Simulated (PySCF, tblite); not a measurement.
# C3H14N2SeSi2: geometry, infrared bands and NMR shifts

What infrared bands and NMR shifts should C3H14N2SeSi2 (`CN(C)[Si@@H](C[SeH])N[SiH3]`) show?

Computed with tblite 0.8.0 and PySCF 2.14.0, with density-fitted response routines of our own, on a single molecule in the gas phase. Atoms are numbered from 0 throughout.

## Step 1: Starting geometry

22 atoms, charge 0, multiplicity 1; geometry from: force field or distance geometry start.

Bonds of the start (Å): C0–N1 1.45, N1–C2 1.45, N1–Si3 1.77, Si3–C4 1.86, C4–Se5 1.93, Si3–N6 1.75, N6–Si7 1.75, C0–H8 1.12, C0–H9 1.11, C0–H10 1.12, C2–H11 1.12, C2–H12 1.10, C2–H13 1.10, Si3–H14 1.49, C4–H15 1.10, C4–H16 1.12, Se5–H17 1.53, N6–H18 1.02, Si7–H19 1.47, Si7–H20 1.48, Si7–H21 1.48.

## Step 2: Optimising the geometry with GFN2-xTB

What the job is given:

```
{"job": {"kind": "relax", "xc": "GFN2-xTB", "basis": "xTB"}, "charge": 0, "multiplicity": 1}
C      2.207700     0.734200    -0.610700
N      1.494900    -0.460900    -0.204200
C      2.138900    -1.149100     0.894800
Si    -0.202500    -0.034900     0.036800
C     -0.666300     0.956000    -1.471100
Se    -1.332700     2.715400    -1.023600
N     -1.297400    -1.387600     0.229600
Si    -2.893400    -1.033500     0.849600
H      1.519400     1.615100    -0.532300
H      3.106200     0.905300     0.015100
H      2.509600     0.572900    -1.672100
H      1.847100    -2.230200     0.893800
H      3.221900    -1.136500     0.676600
H      1.965000    -0.659500     1.861200
H     -0.421700     0.879100     1.194300
H     -1.395500     0.391000    -2.078100
H      0.235800     1.126300    -2.121300
H     -0.667000     3.271400     0.235800
H     -1.193800    -2.186200    -0.391000
H     -3.243100     0.398700     0.867200
H     -2.969300    -1.551000     2.235600
H     -3.974300    -1.716700     0.113300
```

The run is started by

```
$ OMP_NUM_THREADS=1 python probes_run.py task.json out
```

The driver reads the jobs from task.json and runs them one after another.

Log:

```text
step      E/eV     max force
  0    -709.08012    1.665
  1    -709.26433    0.923
  2    -709.36673    0.756
  3    -709.43665    0.674
  4    -709.49775    0.508
  5    -709.54127    0.525
  6    -709.59318    0.585
  7    -709.62269    0.438
  8    -709.64036    0.297
  9    -709.65406    0.277
 10    -709.66849    0.338
 11    -709.68389    0.298
 12    -709.69775    0.276
 13    -709.71000    0.259
 14    -709.72147    0.221
 15    -709.73229    0.238
 16    -709.74174    0.198
 17    -709.75112    0.221
 18    -709.76252    0.300
 19    -709.77585    0.300
 20    -709.78839    0.310
 21    -709.79915    0.305
 22    -709.80948    0.237
 23    -709.82011    0.298
 24    -709.82970    0.226
 25    -709.83688    0.197
 26    -709.84322    0.288
 27    -709.85194    0.344
 28    -709.86432    0.330
 29    -709.87783    0.238
 30    -709.88977    0.257
 31    -709.90063    0.261
 32    -709.90996    0.381
 33    -709.92304    0.360
 34    -709.93840    0.243
 35    -709.94710    0.219
 36    -709.95388    0.201
 37    -709.96288    0.236
 38    -709.96929    0.178
 39    -709.97270    0.106
 40    -709.97492    0.108
 41    -709.97729    0.149
 42    -709.97980    0.104
 43    -709.98206    0.109
 44    -709.98354    0.094
 45    -709.98571    0.128
 46    -709.98751    0.115
 47    -709.98910    0.086
 48    -709.99056    0.106
 49    -709.99245    0.121
 50    -709.99483    0.134
 51    -709.99745    0.133
 52    -710.00001    0.113
 53    -710.00251    0.157
 54    -710.00493    0.120
 55    -710.00755    0.109
 56    -710.01005    0.093
 57    -710.01135    0.080
 58    -710.01295    0.078
 59    -710.01448    0.096
 60    -710.01573    0.091
 61    -710.01657    0.078
 62    -710.01717    0.056
 63    -710.01781    0.052
 64    -710.01858    0.066
 65    -710.01924    0.067
 66    -710.01993    0.048
 67    -710.02056    0.050
 68    -710.02115    0.058
 69    -710.02167    0.056
 70    -710.02217    0.046
 71    -710.02271    0.049
 72    -710.02331    0.045
 73    -710.02384    0.046
 74    -710.02421    0.044
 75    -710.02447    0.040
 76    -710.02472    0.037
 77    -710.02496    0.036
 78    -710.02519    0.033
 79    -710.02537    0.032
 80    -710.02555    0.033
 81    -710.02579    0.036
 82    -710.02606    0.045
 83    -710.02632    0.041
 84    -710.02656    0.030
 85    -710.02686    0.035
 86    -710.02719    0.035
 87    -710.02749    0.037
 88    -710.02777    0.036
 89    -710.02807    0.041
 90    -710.02842    0.045
 91    -710.02879    0.038
 92    -710.02905    0.030
 93    -710.02920    0.026
 94    -710.02932    0.027
 95    -710.02948    0.029
 96    -710.02966    0.037
 97    -710.02984    0.050
 98    -710.03002    0.036
 99    -710.03020    0.027
100    -710.03044    0.033
101    -710.03070    0.042
102    -710.03097    0.046
103    -710.03128    0.037
104    -710.03162    0.049
105    -710.03198    0.051
106    -710.03233    0.042
107    -710.03265    0.059
108    -710.03303    0.050
109    -710.03350    0.055
110    -710.03409    0.049
111    -710.03476    0.052
112    -710.03552    0.068
113    -710.03602    0.065
114    -710.03676    0.067
115    -710.03736    0.060
116    -710.03827    0.045
117    -710.03873    0.058
118    -710.03926    0.053
119    -710.03969    0.057
120    -710.04022    0.056
121    -710.04104    0.064
122    -710.04190    0.056
123    -710.04261    0.059
124    -710.04317    0.050
125    -710.04337    0.090
126    -710.04430    0.063
127    -710.04519    0.054
128    -710.04704    0.081
129    -710.04784    0.084
130    -710.04890    0.080
131    -710.04974    0.077
132    -710.05064    0.076
133    -710.05135    0.075
134    -710.05265    0.061
135    -710.05460    0.090
136    -710.05688    0.097
137    -710.05902    0.144
138    -710.06030    0.136
139    -710.06215    0.121
140    -710.06404    0.102
141    -710.06650    0.077
142    -710.06773    0.080
143    -710.06844    0.051
144    -710.06918    0.055
145    -710.07001    0.071
146    -710.07096    0.063
147    -710.07184    0.075
148    -710.07250    0.061
149    -710.07305    0.063
150    -710.07371    0.058
151    -710.07430    0.043
152    -710.07479    0.031
153    -710.07507    0.031
154    -710.07523    0.026
155    -710.07533    0.022
156    -710.07543    0.023
157    -710.07555    0.028
158    -710.07567    0.022
159    -710.07577    0.024
160    -710.07585    0.016
161    -710.07591    0.017
162    -710.07597    0.016
163    -710.07603    0.018
164    -710.07608    0.017
165    -710.07612    0.014
166    -710.07618    0.018
167    -710.07624    0.016
168    -710.07630    0.017
169    -710.07635    0.017
170    -710.07640    0.020
171    -710.07646    0.024
172    -710.07652    0.022
173    -710.07658    0.022
174    -710.07665    0.019
175    -710.07674    0.027
176    -710.07685    0.028
177    -710.07697    0.030
178    -710.07709    0.025
179    -710.07723    0.022
180    -710.07737    0.027
181    -710.07752    0.028
182    -710.07764    0.023
183    -710.07773    0.020
184    -710.07782    0.019
185    -710.07792    0.022
186    -710.07803    0.023
187    -710.07817    0.023
188    -710.07830    0.037
189    -710.07844    0.039
190    -710.07854    0.027
191    -710.07861    0.012
192    -710.07866    0.010
193    -710.07870    0.015
194    -710.07873    0.013
195    -710.07875    0.010
196    -710.07877    0.006
```

Relaxation path: (not every step is listed)

| step | energy from step 0 (eV) | largest force (eV/Å) |
| --- | --- | --- |
| 0 | 0.0000 | 1.6651 |
| 1 | -0.1842 | 0.9228 |
| 2 | -0.2866 | 0.7557 |
| 3 | -0.3565 | 0.6741 |
| 4 | -0.4176 | 0.5078 |
| 5 | -0.4612 | 0.5253 |
| 6 | -0.5131 | 0.5846 |
| 7 | -0.5426 | 0.4381 |
| 8 | -0.5602 | 0.2974 |
| 26 | -0.7631 | 0.2881 |
| 44 | -0.9034 | 0.0944 |
| 62 | -0.9370 | 0.0562 |
| 80 | -0.9454 | 0.0326 |
| 98 | -0.9499 | 0.0361 |
| 116 | -0.9582 | 0.0454 |
| 134 | -0.9725 | 0.0608 |
| 152 | -0.9947 | 0.0311 |
| 170 | -0.9963 | 0.0196 |
| 188 | -0.9982 | 0.0375 |
| 191 | -0.9985 | 0.0117 |
| 192 | -0.9985 | 0.0103 |
| 193 | -0.9986 | 0.0146 |
| 194 | -0.9986 | 0.0127 |
| 195 | -0.9986 | 0.0099 |
| 196 | -0.9986 | 0.0065 |

Distances of close pairs at the start and the end, largest changes first:

| bond | before (Å) | after (Å) | change (Å) |
| --- | --- | --- | --- |
| Se5–H17 | 1.529 | 1.447 | -0.082 |
| N1–Si3 | 1.767 | 1.720 | -0.047 |
| Si3–C4 | 1.863 | 1.903 | +0.040 |
| C4–H16 | 1.125 | 1.089 | -0.036 |
| C0–H8 | 1.121 | 1.086 | -0.034 |
| C2–H11 | 1.120 | 1.086 | -0.034 |
| C4–Se5 | 1.934 | 1.961 | +0.027 |
| Si3–N6 | 1.751 | 1.729 | -0.022 |

The next job starts from the end point, and lists it.

## Step 3: Infrared spectrum with GFN2-xTB

What the job is given:

```
{"job": {"kind": "ir", "xc": "GFN2-xTB", "basis": "xTB"}, "charge": 0, "multiplicity": 1}
C      2.240494     0.723412    -0.657619
N      1.290801    -0.164096    -0.034340
C      1.935139    -1.098320     0.857001
Si    -0.353681     0.257276     0.240962
C     -0.955467     1.345874    -1.199708
Se    -0.696243     3.265473    -0.893798
N     -1.232885    -1.231247     0.220798
Si    -2.877055    -1.519841     0.676906
H      1.736963     1.366559    -1.373810
H      2.756180     1.352170     0.079403
H      2.995817     0.138061    -1.189136
H      1.188230    -1.737376     1.317750
H      2.642274    -1.718330     0.298832
H      2.485576    -0.581561     1.651346
H     -0.635533     0.951572     1.509165
H     -2.033738     1.237080    -1.300039
H     -0.507392     1.097164    -2.160762
H      0.644344     3.186232    -0.354656
H     -0.704246    -2.039911    -0.058912
H     -3.708467    -0.454491     0.118441
H     -3.006657    -1.529460     2.137681
H     -3.214864    -2.826855     0.113645
```

Log:

```text
mode    cm-1     km/mol
  1     -18.1      5.64
  2      37.9      0.15
  3      38.9      0.64
  4      69.1      4.67
  5      86.4      1.84
  6     114.7      2.65
  7     139.0      3.58
  8     162.0      4.36
  9     175.5      4.80
 10     187.6     51.57
 11     205.5      8.84
 12     221.6      1.36
 13     234.1     11.90
 14     286.4      9.36
 15     309.6     10.88
 16     390.3      2.79
 17     544.9     10.06
 18     575.1     54.46
 19     577.3     45.92
 20     624.2     60.71
 21     658.8     31.88
 22     703.5    107.31
 23     721.9     74.68
 24     731.3     38.51
 25     752.1    171.02
 26     762.8    275.90
 27     791.5    118.76
 28     798.3    195.49
 29     824.3    450.80
 30     986.9    266.85
 31    1036.6     98.16
 32    1044.8     11.96
 33    1053.5      8.25
 34    1088.7      0.30
 35    1127.5      4.65
 36    1149.7     13.01
 37    1185.8    350.07
 38    1203.5     29.92
 39    1305.6     86.51
 40    1413.0      6.56
 41    1423.5      1.46
 42    1434.4      7.28
 43    1480.1      3.77
 44    1489.8      5.24
 45    1499.4      6.95
 46    1509.4      4.15
 47    2038.4    427.31
 48    2176.4    182.15
 49    2218.8    429.20
 50    2255.1    358.60
 51    2258.4    219.15
 52    2887.8     59.09
 53    2904.9     58.31
 54    2949.6     33.93
 55    2955.6     87.01
 56    2970.0     17.28
 57    2998.0     22.78
 58    3041.5     33.37
 59    3049.1     31.12
 60    3490.5      1.04
```

The strongest bands and the atoms that carry them (share of the mass-weighted mode):

| cm⁻¹ | km/mol | atoms |
| --- | --- | --- |
| 763 | 275.9 | H21 28 %, Si3 12 %, H20 11 %, H17 11 % |
| 824 | 450.8 | H20 26 %, H19 25 %, Si7 18 %, H21 16 % |
| 987 | 266.9 | N6 48 %, H18 28 %, Si3 12 % |
| 1186 | 350.1 | H18 66 %, N6 28 % |
| 2038 | 427.3 | H17 99 % |
| 2219 | 429.2 | H20 89 % |
| 2255 | 358.6 | H21 95 % |
| 2258 | 219.2 | H19 91 % |

## Step 4: Shielding tensors: PBE0/pcSseg-1

The job, as its differences from that of step 3:

```diff
@@ -1,2 +1,2 @@
-{"job": {"kind": "ir", "xc": "GFN2-xTB", "basis": "xTB"}, "charge": 0, "multiplicity": 1}
+{"job": {"kind": "nmr", "xc": "PBE0", "basis": "pcSseg-1"}, "charge": 0, "multiplicity": 1}
 C      2.240494     0.723412    -0.657619
```

Method: GIAO PBE0/pcSseg-1 NMR shielding, non-relativistic, gas phase.

Log:

```text
coarse grid: 80544 points
cycle   1  E = -3211.6524775062  dE = -3.846e-01  |g| = 8.460e-01  |ddm| = 4.246e+00
cycle   2  E = -3211.6025489102  dE =  4.993e-02  |g| = 8.148e-01  |ddm| = 1.189e+00
cycle   3  E = -3211.7185081036  dE = -1.160e-01  |g| = 2.206e-01  |ddm| = 9.200e-01
cycle   4  E = -3211.7292498240  dE = -1.074e-02  |g| = 3.498e-02  |ddm| = 2.250e-01
cycle   5  E = -3211.7294327408  dE = -1.829e-04  |g| = 9.421e-03  |ddm| = 3.067e-02
cycle   6  E = -3211.7294533012  dE = -2.056e-05  |g| = 2.167e-03  |ddm| = 9.963e-03
cycle   7  E = -3211.7294542355  dE = -9.343e-07  |g| = 1.076e-03  |ddm| = 2.945e-03
final grid: 167744 points
cycle   8  E = -3211.7294429261  dE =  1.907e-07  |g| = 1.561e-03  |ddm| = 3.092e-03
cycle   9  E = -3211.7294421929  dE =  7.331e-07  |g| = 2.400e-03  |ddm| = 3.288e-03
cycle  10  E = -3211.7294434675  dE = -1.275e-06  |g| = 9.073e-05  |ddm| = 2.020e-03
cycle  11  E = -3211.7294434694  dE = -1.950e-09  |g| = 1.056e-05  |ddm| = 9.100e-05
cycle  12  E = -3211.7294434694  dE = -1.273e-11  |g| = 6.791e-06  |ddm| = 1.853e-05
converged SCF energy = -3211.7294434694

GIAO shielding tensors (ppm)
atom      isotropic    diamagn.    paramagn.     s11        s22        s33       span
  0 C      146.757     245.559     -98.802    125.514    132.020    182.737     57.223
  1 N      243.221     330.103     -86.882    216.411    243.755    269.498     53.087
  2 C      147.795     245.724     -97.929    123.194    133.977    186.214     63.020
  3 Si     364.210     884.055    -519.845    343.487    361.164    387.979     44.492
  4 C      181.597     257.018     -75.421    174.786    177.615    192.390     17.604
  5 Se    1931.489    2997.470   -1065.981   1692.390   1774.529   2327.548    635.158
  6 N      250.958     329.486     -78.528    220.884    240.928    291.063     70.180
  7 Si     409.743     880.088    -470.345    366.512    397.075    465.641     99.129
  8 H       28.795      32.051      -3.255     22.674     30.691     33.021     10.347
  9 H       29.328      29.808      -0.480     25.170     27.002     35.813     10.643
 10 H       29.301      29.824      -0.523     24.789     26.631     36.484     11.695
 11 H       28.777      31.781      -3.004     22.727     29.404     34.200     11.473
 12 H       29.332      30.024      -0.692     24.842     26.397     36.757     11.916
 13 H       29.345      29.710      -0.366     24.738     26.744     36.551     11.813
 14 H       26.625      32.384      -5.759     23.423     26.166     30.284      6.861
 15 H       30.449      33.052      -2.603     23.563     29.053     38.731     15.167
 16 H       29.714      33.576      -3.861     23.647     28.605     36.892     13.245
 17 H       30.421      30.808      -0.387     19.652     29.035     42.576     22.924
 18 H       31.887      36.261      -4.374     22.803     30.718     42.140     19.337
 19 H       27.042      29.752      -2.710     22.567     27.003     31.555      8.988
 20 H       26.878      28.774      -1.896     22.797     24.969     32.870     10.073
 21 H       27.053      28.541      -1.488     23.466     24.945     32.750      9.284
```

Run time: 74 s. Hardware: 1 thread of Arm Neoverse V1, shared host; peak memory 1.2 GiB.

The references, computed at this level on geometries of the same kind, shield at (ppm): ¹H TMS 31.72, ¹³C TMS 186.9, ²⁹Si TMS 349.2, ¹⁵N NH3 267.7, ⁷⁷Se Me2Se 1758. Their shielding less the atom's gives the shift. The references are single molecules in the gas phase, so shifts against H2O, NH3, PH3, H3PO4 or CFCl3 are not on the usual liquid scales and can be off by tens of ppm. Atoms listed in one row are averaged.

| atoms | environment | σ (ppm) | δ (ppm) |
| --- | --- | --- | --- |
| C0, C2 | methyl carbon bonded to N | 147.3 | 39.6 |
| C4 | sp3 CH2 bonded to Se and Si | 181.6 | 5.3 |
| H14 | hydrogen on a silicon bonded to C, 2 N | 26.62 | 5.09 |
| H19, H20, H21 | hydrogen on a silicon bonded to N | 26.99 | 4.73 |
| H8, H9, H10, H11, H12, H13 | hydrogen on a methyl carbon bonded to N | 29.15 | 2.57 |
| H16 | hydrogen on an sp3 CH2 bonded to Se and Si | 29.71 | 2.00 |
| H17 | hydrogen on a selenium bonded to C | 30.42 | 1.30 |
| H15 | hydrogen on an sp3 CH2 bonded to Se and Si | 30.45 | 1.27 |
| H18 | hydrogen on a nitrogen bonded to 2 Si | 31.89 | -0.17 |
| N1 | nitrogen bonded to 2 C, Si | 243.2 | 24.5 |
| N6 | nitrogen bonded to 2 Si, H | 251.0 | 16.8 |
| Si3 | silicon bonded to C, 2 N, H | 364.2 | -15.1 |
| Si7 | silicon bonded to N, 3 H | 409.7 | -60.6 |
| Se5 | selenium bonded to C, H | 1931 | -173 |

The run also stored atomic charges by several schemes (e):

| atoms | Mulliken | IAO | Hirshfeld | ESP fit |
| --- | --- | --- | --- | --- |
| C0, C2 | -0.08 | -0.30 | -0.07 | -0.39 |
| N1 | -0.80 | -0.51 | -0.18 | -0.15 |
| Si3 | 1.08 | 1.14 | 0.40 | 0.69 |
| C4 | -0.63 | -0.68 | -0.18 | -0.76 |
| Se5 | -0.18 | 0.01 | -0.02 | -0.18 |
| N6 | -0.85 | -0.95 | -0.33 | -0.81 |
| Si7 | 0.63 | 0.75 | 0.35 | 0.51 |

Mayer bond orders: C0–N1 0.97, N1–C2 0.96, N1–Si3 0.97, Si3–C4 0.81, C4–Se5 1.02, Si3–N6 0.93, N6–Si7 0.97.

## Step 5: What came out

```
                                                               quantity                                          value
                              strongest single infrared mode (GFN2-xTB)                           824 cm⁻¹, 451 km/mol
                                           zero-point energy (GFN2-xTB)                                 102.0 kcal/mol
¹³C shifts against TMS (PBE0/pcSseg-1, means over atoms taken as alike)                                  39.6, 5.3 ppm
 ¹H shifts against TMS (PBE0/pcSseg-1, means over atoms taken as alike)  5.09, 4.73, 2.57, 2.00, 1.30, 1.27, -0.17 ppm
                                 ¹⁵N shifts against NH3 (PBE0/pcSseg-1)                                 24.5, 16.8 ppm
                                ²⁹Si shifts against TMS (PBE0/pcSseg-1)                               -15.1, -60.6 ppm
                              ⁷⁷Se shifts against Me2Se (PBE0/pcSseg-1)                                       -173 ppm
```

**Reading.** The optimisation took 196 steps and gained 0.999 eV; among the close pairs (by a distance rule), Se5–H17 changed most, from 1.529 to 1.447 Å. The lowest mode is slightly imaginary (18i cm⁻¹), a soft motion within the noise of the Hessian, so the minimum is not strictly shown. The strongest single mode, at 824 cm⁻¹, is spread over several atoms, H20, H19, Si7, H21 among them. Unscaled tight-binding wavenumbers are off by several per cent, some by more. Its intensities can rank the bands wrongly. C0, C2 (mean) (methyl carbon bonded to N) lies farthest downfield among carbon, at 39.6 ppm; deshielded by the electronegative neighbour. At PBE0/pcSseg-1: Shielding is most anisotropic at Se5 (span 635 ppm, paramagnetic term -1066 ppm). Spin-orbit coupling is left out, which matters for shieldings and couplings at and beside the heavy atoms.
